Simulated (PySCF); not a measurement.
# B3H6NO: spin-spin couplings at several levels of theory, part 3 of 3

PySCF 2.14.0. Atoms count from 0. The steps go on from the part before.

**10. Indirect couplings: B3LYP/pcJ-0**

Job settings and geometry (Å):

```
{"job": {"kind": "j", "xc": "B3LYP", "basis": "pcJ-0"}, "charge": 0, "multiplicity": 1}
B      2.381384     0.108297     0.569341
N      0.995788     0.367326     0.508295
B     -0.013405    -0.561166     0.097999
O     -1.305065    -0.180423     0.090939
B     -2.603296     0.120784     0.066350
H      2.786885    -0.983258     0.250148
H      3.132275     0.980565     0.939221
H      0.674377     1.292237     0.781610
H      0.280785    -1.679212    -0.242352
H     -3.076004     0.589978    -0.945529
H     -3.266656    -0.072889     1.061468
```

With the program's defaults for keys left out, this is: B3LYP/pcJ-0 indirect spin-spin coupling, non-relativistic, gas phase.

Standard output:

```text
coarse grid: 9128 points
cycle   1  E = -207.8777399035  dE =  1.079e-01  |g| = 6.937e-01  |ddm| = 3.233e+00
cycle   2  E = -207.6790899671  dE =  1.986e-01  |g| = 1.222e+00  |ddm| = 1.315e+00
cycle   3  E = -207.9655688688  dE = -2.865e-01  |g| = 1.152e-01  |ddm| = 9.105e-01
cycle   4  E = -207.9678478448  dE = -2.279e-03  |g| = 6.412e-02  |ddm| = 1.403e-01
cycle   5  E = -207.9686447525  dE = -7.969e-04  |g| = 1.352e-02  |ddm| = 5.226e-02
cycle   6  E = -207.9686944219  dE = -4.967e-05  |g| = 2.114e-03  |ddm| = 1.515e-02
cycle   7  E = -207.9686957114  dE = -1.289e-06  |g| = 2.690e-04  |ddm| = 2.577e-03
final grid: 88056 points
cycle   8  E = -207.9518767143  dE = -5.051e-05  |g| = 4.625e-03  |ddm| = 1.002e-02
cycle   9  E = -207.9518731831  dE =  3.531e-06  |g| = 5.626e-03  |ddm| = 6.493e-03
cycle  10  E = -207.9518794808  dE = -6.298e-06  |g| = 8.477e-04  |ddm| = 4.581e-03
cycle  11  E = -207.9518796313  dE = -1.505e-07  |g| = 1.139e-04  |ddm| = 6.749e-04
cycle  12  E = -207.9518796352  dE = -3.930e-09  |g| = 3.103e-05  |ddm| = 1.424e-04
cycle  13  E = -207.9518796354  dE = -1.704e-10  |g| = 1.088e-05  |ddm| = 3.083e-05
converged SCF energy = -207.9518796354

Indirect spin-spin couplings (Hz)
  i      j    bonds     total        FC       PSO       DSO        SD
  0 B    1 N    1    -16.098   -19.080     3.274    -0.068    -0.223
  0 B    2 B    2      0.762     0.901    -0.078    -0.103     0.041
  0 B    3 O    3     -2.835    -2.529    -0.186     0.057    -0.178
  0 B    5 H    1    132.573   132.897    -1.145     0.608     0.212
  0 B    6 H    1    128.689   129.040    -1.125     0.580     0.194
  0 B    7 H    2     -3.964    -2.234    -0.796    -0.855    -0.079
  0 B    8 H    3      2.502     2.719    -0.110    -0.088    -0.019
  1 N    2 B    1    -18.784   -20.798     2.264    -0.109    -0.141
  1 N    3 O    2      0.258     0.760    -0.579    -0.001     0.077
  1 N    4 B    3     -0.132    -0.178    -0.003     0.044     0.006
  1 N    5 H    2     -2.603    -3.207     0.506     0.080     0.017
  1 N    6 H    2     -1.106    -1.637     0.445     0.088    -0.002
  1 N    7 H    1    -61.180   -58.454    -2.306    -0.392    -0.027
  1 N    8 H    2     -8.843    -9.184     0.268     0.067     0.006
  1 N    9 H    4      0.305     0.244    -0.025     0.077     0.009
  1 N   10 H    4      0.305     0.244    -0.024     0.076     0.010
  2 B    3 O    1    -19.599   -24.054     4.942    -0.150    -0.337
  2 B    4 B    2      4.374     4.836    -0.141    -0.350     0.029
  2 B    5 H    3      5.426     5.501    -0.147     0.067     0.004
  2 B    6 H    3      8.845     9.086     0.244    -0.474    -0.011
  2 B    7 H    2     -3.655    -2.622    -0.377    -0.594    -0.062
  2 B    8 H    1    160.096   159.697    -0.979     1.146     0.232
  2 B    9 H    3      0.734     1.037     0.205    -0.514     0.005
  2 B   10 H    3      0.687     0.989     0.202    -0.509     0.005
  3 O    4 B    1    -13.415   -19.806     6.864    -0.105    -0.368
  3 O    6 H    4     -0.473    -0.521    -0.080     0.128         -
  3 O    7 H    3     -2.462    -2.822     0.395    -0.035         -
  3 O    8 H    2     -9.778   -10.379     0.503     0.098         -
  3 O    9 H    2     -4.978    -6.017     0.916     0.123         -
  3 O   10 H    2     -4.866    -5.908     0.918     0.123         -
  4 B    8 H    3      0.938     1.291     0.207    -0.564     0.004
  4 B    9 H    1    141.428   141.532    -1.048     0.700     0.245
  4 B   10 H    1    141.254   141.358    -1.048     0.701     0.244
  5 H    6 H    2      8.381     9.106     1.142    -1.867         -
  5 H    7 H    3     13.249    14.732     1.468    -2.951         -
  5 H    8 H    4      0.470     0.223    -0.606     0.852         -
  5 H    9 H    6     -0.423    -0.123     0.315    -0.615         -
  5 H   10 H    6     -0.422    -0.123     0.313    -0.612         -
  6 H    7 H    3      8.004     8.514    -0.165    -0.345         -
  6 H    8 H    4     -0.552    -0.080     0.694    -1.166         -
  6 H    9 H    6     -0.449    -0.173     0.300    -0.576         -
  6 H   10 H    6     -0.449    -0.174     0.298    -0.572         -
  7 H    8 H    3      8.279     9.577     1.599    -2.897         -
  7 H    9 H    5     -0.216     0.023     0.123    -0.362         -
  7 H   10 H    5     -0.216     0.021     0.119    -0.355         -
  8 H    9 H    4     -2.206    -1.656     0.475    -1.024         -
  8 H   10 H    4     -2.207    -1.659     0.472    -1.020         -
  9 H   10 H    2     16.938    17.576     1.232    -1.870         -
```

Wall time 5.8 s (1 thread of Arm Neoverse V1, shared host); peak memory 0.41 GiB.

In short: J(B2,H8) 160.1 Hz, J(B4,H9) 141.3 Hz, J(B0,H5) 130.6 Hz (means over like pairs).

**11. J couplings: B3LYP/def2-TZVP**

The job, as its differences from that of step 10:

```diff
@@ -1,2 +1,2 @@
-{"job": {"kind": "j", "xc": "B3LYP", "basis": "pcJ-0"}, "charge": 0, "multiplicity": 1}
+{"job": {"kind": "j", "xc": "B3LYP", "basis": "def2-TZVP"}, "charge": 0, "multiplicity": 1}
 B      2.381384     0.108297     0.569341
```

With the program's defaults for keys left out, this is: B3LYP/def2-TZVP indirect spin-spin coupling, non-relativistic, gas phase.

Standard output:

```text
coarse grid: 9128 points
cycle   1  E = -208.2727170213  dE =  3.475e-01  |g| = 7.421e-01  |ddm| = 2.533e+00
cycle   2  E = -208.0429160177  dE =  2.298e-01  |g| = 1.328e+00  |ddm| = 1.024e+00
cycle   3  E = -208.3682144639  dE = -3.253e-01  |g| = 1.386e-01  |ddm| = 6.829e-01
cycle   4  E = -208.3716770974  dE = -3.463e-03  |g| = 6.433e-02  |ddm| = 1.128e-01
cycle   5  E = -208.3724489904  dE = -7.719e-04  |g| = 1.916e-02  |ddm| = 3.836e-02
cycle   6  E = -208.3725334147  dE = -8.442e-05  |g| = 3.403e-03  |ddm| = 1.290e-02
cycle   7  E = -208.3725361345  dE = -2.720e-06  |g| = 6.730e-04  |ddm| = 2.691e-03
final grid: 88056 points
cycle   8  E = -208.3698913148  dE = -6.871e-05  |g| = 5.463e-03  |ddm| = 1.080e-01
cycle   9  E = -208.3698828149  dE =  8.500e-06  |g| = 8.393e-03  |ddm| = 7.984e-03
cycle  10  E = -208.3698969572  dE = -1.414e-05  |g| = 5.378e-04  |ddm| = 3.992e-03
cycle  11  E = -208.3698970065  dE = -4.925e-08  |g| = 3.056e-04  |ddm| = 5.047e-04
cycle  12  E = -208.3698970232  dE = -1.669e-08  |g| = 8.262e-05  |ddm| = 1.769e-04
cycle  13  E = -208.3698970244  dE = -1.190e-09  |g| = 2.433e-05  |ddm| = 5.244e-05
cycle  14  E = -208.3698970245  dE = -1.285e-10  |g| = 3.136e-06  |ddm| = 1.723e-05
converged SCF energy = -208.3698970245

Indirect spin-spin couplings (Hz)
  i      j    bonds     total        FC       PSO       DSO        SD
  0 B    1 N    1    -24.676   -27.256     2.825    -0.058    -0.187
  0 B    2 B    2      4.588     4.711    -0.050    -0.109     0.035
  0 B    3 O    3     -3.626    -3.333    -0.181     0.059    -0.171
  0 B    4 B    4      0.151     0.165     0.112    -0.128     0.001
  0 B    5 H    1    141.954   142.113    -1.046     0.534     0.353
  0 B    6 H    1    136.784   136.977    -1.021     0.508     0.320
  0 B    7 H    2     -3.517    -2.100    -0.459    -0.908    -0.050
  0 B    8 H    3      2.863     3.043    -0.061    -0.096    -0.022
  1 N    2 B    1    -28.204   -29.914     1.935    -0.101    -0.125
  1 N    3 O    2      0.731     1.191    -0.532    -0.002     0.074
  1 N    4 B    3     -0.158    -0.184    -0.025     0.044     0.007
  1 N    5 H    2     -4.058    -4.589     0.447     0.090    -0.007
  1 N    6 H    2     -2.236    -2.701     0.396     0.098    -0.029
  1 N    7 H    1    -68.951   -65.793    -2.731    -0.328    -0.099
  1 N    8 H    2    -10.827   -11.112     0.218     0.075    -0.008
  1 N    9 H    4      0.225     0.192    -0.056     0.078     0.010
  1 N   10 H    4      0.225     0.193    -0.055     0.077     0.010
  2 B    3 O    1    -32.774   -36.702     4.358    -0.134    -0.296
  2 B    4 B    2      8.215     8.401     0.071    -0.357     0.100
  2 B    5 H    3      6.697     6.775    -0.139     0.062    -0.001
  2 B    6 H    3      9.288     9.442     0.343    -0.487    -0.010
  2 B    7 H    2     -3.618    -2.768    -0.151    -0.644    -0.055
  2 B    8 H    1    168.726   168.372    -1.094     1.081     0.367
  2 B    9 H    3      0.777     0.864     0.420    -0.525     0.018
  2 B   10 H    3      0.721     0.806     0.417    -0.521     0.018
  3 O    4 B    1    -27.336   -32.831     5.876    -0.086    -0.294
  3 O    6 H    4     -0.763    -0.783    -0.111     0.131         -
  3 O    7 H    3     -2.306    -2.595     0.321    -0.032         -
  3 O    8 H    2    -11.597   -12.147     0.437     0.113         -
  3 O    9 H    2     -6.810    -7.744     0.793     0.140         -
  3 O   10 H    2     -6.683    -7.616     0.793     0.140         -
  4 B    8 H    3      0.854     0.966     0.449    -0.577     0.016
  4 B    9 H    1    152.153   152.185    -1.022     0.623     0.368
  4 B   10 H    1    151.964   151.996    -1.021     0.623     0.367
  5 H    6 H    2     10.717    11.306     1.409    -1.998         -
  5 H    7 H    3     11.284    12.227     2.102    -3.046         -
  5 H    8 H    4      0.522     0.330    -0.665     0.857         -
  5 H    9 H    6     -0.210    -0.082     0.497    -0.625         -
  5 H   10 H    6     -0.210    -0.082     0.494    -0.622         -
  6 H    7 H    3      7.481     7.683     0.202    -0.404         -
  6 H    8 H    4     -0.352    -0.036     0.881    -1.197         -
  6 H    9 H    6     -0.239    -0.116     0.464    -0.586         -
  6 H   10 H    6     -0.239    -0.117     0.461    -0.583         -
  7 H    8 H    3      7.134     7.923     2.200    -2.989         -
  8 H    9 H    4     -1.374    -1.156     0.833    -1.051         -
  8 H   10 H    4     -1.374    -1.157     0.830    -1.047         -
  9 H   10 H    2     19.556    20.126     1.432    -2.001         -
```

Wall time 18 s (1 thread of Arm Neoverse V1, shared host); peak memory 0.77 GiB.

The basis is not made for couplings: without tight functions at the nuclei these values are rough.

Key values: J(B2,H8) 168.7 Hz, J(B4,H9) 152.1 Hz, J(B0,H5) 139.4 Hz (means over like pairs).

**12. J couplings: B3LYP/cc-pVTZ**

The job, as its differences from that of step 11:

```diff
@@ -1,2 +1,2 @@
-{"job": {"kind": "j", "xc": "B3LYP", "basis": "def2-TZVP"}, "charge": 0, "multiplicity": 1}
+{"job": {"kind": "j", "xc": "B3LYP", "basis": "cc-pVTZ"}, "charge": 0, "multiplicity": 1}
 B      2.381384     0.108297     0.569341
```

With the program's defaults for keys left out, this is: B3LYP/cc-pVTZ indirect spin-spin coupling, non-relativistic, gas phase.

Standard output:

```text
coarse grid: 9128 points
cycle   1  E = -208.2647751043  dE =  3.455e-01  |g| = 7.405e-01  |ddm| = 7.116e+00
cycle   2  E = -208.0392234229  dE =  2.256e-01  |g| = 1.322e+00  |ddm| = 2.295e+00
cycle   3  E = -208.3591777743  dE = -3.200e-01  |g| = 1.391e-01  |ddm| = 1.413e+00
cycle   4  E = -208.3626913287  dE = -3.514e-03  |g| = 6.281e-02  |ddm| = 2.532e-01
cycle   5  E = -208.3634175452  dE = -7.262e-04  |g| = 1.906e-02  |ddm| = 9.281e-02
cycle   6  E = -208.3635002693  dE = -8.272e-05  |g| = 3.504e-03  |ddm| = 3.082e-02
cycle   7  E = -208.3635030959  dE = -2.827e-06  |g| = 6.940e-04  |ddm| = 6.749e-03
final grid: 88056 points
cycle   8  E = -208.3660321334  dE = -7.683e-05  |g| = 5.653e-03  |ddm| = 7.677e-02
cycle   9  E = -208.3660229069  dE =  9.227e-06  |g| = 8.749e-03  |ddm| = 1.748e-02
cycle  10  E = -208.3660381361  dE = -1.523e-05  |g| = 5.058e-04  |ddm| = 1.075e-02
cycle  11  E = -208.3660381765  dE = -4.035e-08  |g| = 3.132e-04  |ddm| = 1.092e-03
cycle  12  E = -208.3660381938  dE = -1.732e-08  |g| = 8.139e-05  |ddm| = 4.106e-04
cycle  13  E = -208.3660381950  dE = -1.182e-09  |g| = 2.274e-05  |ddm| = 1.324e-04
cycle  14  E = -208.3660381951  dE = -1.127e-10  |g| = 2.548e-06  |ddm| = 3.262e-05
converged SCF energy = -208.3660381951

Indirect spin-spin couplings (Hz)
  i      j    bonds     total        FC       PSO       DSO        SD
  0 B    1 N    1    -24.934   -27.580     2.903    -0.059    -0.198
  0 B    2 B    2      3.469     3.576    -0.036    -0.108     0.037
  0 B    3 O    3     -3.000    -2.703    -0.185     0.059    -0.171
  0 B    5 H    1    138.614   138.525    -0.962     0.512     0.538
  0 B    6 H    1    134.117   134.049    -0.934     0.487     0.516
  0 B    7 H    2     -3.267    -1.879    -0.406    -0.913    -0.069
  0 B    8 H    3      3.079     3.261    -0.064    -0.096    -0.021
  1 N    2 B    1    -26.441   -28.204     2.001    -0.101    -0.137
  1 N    3 O    2      0.725     1.176    -0.524    -0.002     0.075
  1 N    4 B    3     -0.093    -0.116    -0.028     0.044     0.007
  1 N    5 H    2     -2.836    -3.378     0.459     0.091    -0.008
  1 N    6 H    2     -1.337    -1.801     0.395     0.099    -0.030
  1 N    7 H    1    -65.239   -61.947    -2.775    -0.311    -0.206
  1 N    8 H    2     -8.816    -9.116     0.232     0.076    -0.008
  1 N    9 H    4      0.214     0.185    -0.060     0.078     0.010
  1 N   10 H    4      0.214     0.186    -0.059     0.078     0.010
  2 B    3 O    1    -33.230   -37.252     4.470    -0.135    -0.312
  2 B    4 B    2      4.618     4.772     0.104    -0.356     0.097
  2 B    5 H    3      6.421     6.512    -0.151     0.060     0.001
  2 B    6 H    3      9.018     9.149     0.371    -0.488    -0.015
  2 B    7 H    2     -2.821    -1.995    -0.110    -0.649    -0.067
  2 B    8 H    1    164.297   163.726    -1.029     1.054     0.546
  2 B    9 H    3      0.482     0.534     0.451    -0.525     0.022
  2 B   10 H    3      0.421     0.472     0.447    -0.521     0.022
  3 O    4 B    1    -29.048   -34.671     6.021    -0.087    -0.311
  3 O    6 H    4     -0.741    -0.757    -0.114     0.131         -
  3 O    7 H    3     -2.150    -2.441     0.323    -0.031         -
  3 O    8 H    2     -9.145    -9.701     0.442     0.114         -
  3 O    9 H    2     -4.986    -5.917     0.789     0.142         -
  3 O   10 H    2     -4.875    -5.806     0.789     0.142         -
  4 B    8 H    3      0.472     0.551     0.477    -0.577     0.020
  4 B    9 H    1    148.399   148.157    -0.951     0.601     0.593
  4 B   10 H    1    148.204   147.961    -0.951     0.601     0.592
  5 H    6 H    2     10.283    10.768     1.538    -2.023         -
  5 H    7 H    3     11.254    12.030     2.288    -3.063         -
  5 H    8 H    4      0.515     0.361    -0.703     0.857         -
  5 H    9 H    6     -0.186    -0.084     0.525    -0.627         -
  5 H   10 H    6     -0.185    -0.085     0.523    -0.623         -
  6 H    7 H    3      7.404     7.585     0.235    -0.417         -
  6 H    8 H    4     -0.287    -0.027     0.942    -1.202         -
  6 H    9 H    6     -0.215    -0.119     0.492    -0.588         -
  6 H   10 H    6     -0.215    -0.119     0.489    -0.585         -
  7 H    8 H    3      7.077     7.718     2.365    -3.006         -
  8 H    9 H    4     -1.325    -1.154     0.885    -1.056         -
  8 H   10 H    4     -1.325    -1.155     0.881    -1.052         -
  9 H   10 H    2     19.113    19.591     1.548    -2.026         -
```

It took 24 s on 1 thread of Arm Neoverse V1, shared host; peak memory 0.82 GiB.

The basis is not made for couplings: without tight functions at the nuclei these values are rough.

Key values: J(B2,H8) 164.3 Hz, J(B4,H9) 148.3 Hz, J(B0,H5) 136.4 Hz (means over like pairs).

**13. Comparing the runs: spin-spin couplings**

Couplings (Hz), each a mean over the pairs like the one named, with basis size and wall time:

| run | B2–H8 | B4–H9 | B0–H5 | N1–H7 | B2–O3 | N1–B2 | B0–N1 | functions | time |
| --- | --- | --- | --- | --- | --- | --- | --- | --- | --- |
| LDA/pcJ-1 | 137.6 | 123.2 | 111.5 | -60.9 | -21.7 | -20.1 | -16.8 | 195 | 13 s |
| PBE/pcJ-1 | 165.0 | 147.9 | 135.0 | -68.7 | -25.9 | -24.1 | -20.9 | 195 | 18 s |
| KT2/pcJ-1 | 177.1 | 156.7 | 141.4 | -73.6 | -16.3 | -19.2 | -15.9 | 195 | 19 s |
| PBE0/pcJ-1 | 166.0 | 149.3 | 136.5 | -72.5 | -29.9 | -26.3 | -22.9 | 195 | 19 s |
| B97-2/pcJ-1 | 167.0 | 152.7 | 139.9 | -69.7 | -32.8 | -27.9 | -25.0 | 195 | 18 s |
| CAM-B3LYP/pcJ-1 | 171.8 | 155.0 | 141.6 | -75.3 | -31.5 | -27.0 | -23.6 | 195 | 25 s |
| BHandHLYP/pcJ-1 | 181.2 | 164.7 | 151.1 | -82.4 | -36.2 | -30.7 | -27.2 | 195 | 20 s |
| B3LYP/pcJ-0 | 160.1 | 141.3 | 130.6 | -61.2 | -19.6 | -18.8 | -16.1 | 83 | 5.8 s |
| B3LYP/def2-TZVP | 168.7 | 152.1 | 139.4 | -69.0 | -32.8 | -28.2 | -24.7 | 191 | 18 s |
| B3LYP/cc-pVTZ | 164.3 | 148.3 | 136.4 | -65.2 | -33.2 | -26.4 | -24.9 | 234 | 24 s |

**14. Results**

What follows sums up all 3 parts.

```
                                 quantity                    value
                              point group                       Cs
     rotational constants (main isotopes)    31.40, 2.29, 2.17 GHz
largest coupling of the table (LDA/pcJ-1)  1J(B,H) B2–H8, 137.6 Hz
  range of J(B2,H8), mean over like pairs        137.6 to 181.2 Hz
```

In words: Single values in the summary come from the first run of each kind that ended normally (LDA/pcJ-1), which need not be the best level. Over 9 steps the energy fell by 0.338 eV; of the close pairs, B2–O3 changed most, 1.262 to 1.347 Å. In the run at LDA/pcJ-1, the largest coupling of the table is B2–H8, 137.6 Hz, of which the Fermi-contact term gives 137.3 Hz. Couplings across rotatable bonds belong to this one conformer; where others are populated, the observed values are averages. The coupling B2–H8, as a mean over pairs of its kind, runs from 137.6 Hz (LDA/pcJ-1) to 181.2 Hz (BHandHLYP/pcJ-1). Couplings from bases without tight functions are rough.
